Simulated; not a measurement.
# B2Se3: the cost of one run

Computed with an electronic-structure code (DFT PBE+D3(BJ), scalar-relativistic, plane waves, PAW, unless a step's input says otherwise).

1 further run of the same task is left out (it didn't finish).

## Step 1: The starting structure

The structure is trigonal, space group P3m1 (No. 156). Conventional cell: a = 3.312 Å, b = 3.312 Å, c = 8.638 Å, α = 90.00°, β = 90.00°, γ = 120.00°. Around B (site symmetry 3m) lie 4 Se at 2.03 Å. Se (site symmetry 3m) is surrounded by 3 B at 2.03 Å. Se (site symmetry 3m) is surrounded by 4 B at 2.03 Å. Se (site symmetry 3m) is surrounded by 1 B at 2.03 Å.

Structure file:

```
B Se
1.0
     3.31238    0.00000    0.00000
    -1.65619    2.86861    0.00000
     0.00000    0.00000    8.63761
B Se
2 3
Direct
  0.33333 0.66667 0.08005
  0.66667 0.33333 0.39552
  0.00000 0.00000 0.00000
  0.33333 0.66667 0.31548
  0.66667 0.33333 0.63095
```

A structure generator made this guess: close-packed anion layers stacked ABC|A, with sites between them filled layer by layer (P3m1, No. 156). The dimensions are guesses.

## Step 2: A first look at the guess

input.yaml

```yaml
crystal:
  lattice:
    - [3.31238444, 0.0, 0.0]
    - [-1.65619222, 2.86860907, 0.0]
    - [0.0, 0.0, 8.63761354]
  atoms:
    - { symbol: B, position: [0.33333333, 0.66666667, 0.08004566] }
    - { symbol: B, position: [0.66666667, 0.33333333, 0.39552122] }
    - { symbol: Se, position: [0.0, 0.0, 0.0] }
    - { symbol: Se, position: [0.33333333, 0.66666667, 0.31547556] }
    - { symbol: Se, position: [0.66666667, 0.33333333, 0.63095111] }
basis:
  ecutwfc: 420
kpoints:
  mp_grid: { grid: [6, 6, 2] }
hamiltonian:
  xc: pbe
  dispersion: d3bj
scf:
  occupations: { method: gaussian, width: 0.1 }
  lower_state_search: "off"
output:
  forces: true
  stress: true
  eigenvalues: true
```

On the command line:

```bash
$ dft run input.yaml --threads 1 --pin off --max-ram 2560MiB --backend cpu --events-out ev --progress --plain --runs-dir out
```

What time and memory should one allow on 1 thread of Intel Xeon at 2.50GHz (Skylake/Cascade Lake), shared host?

About 7.8 s, with a peak of 0.33 GiB.
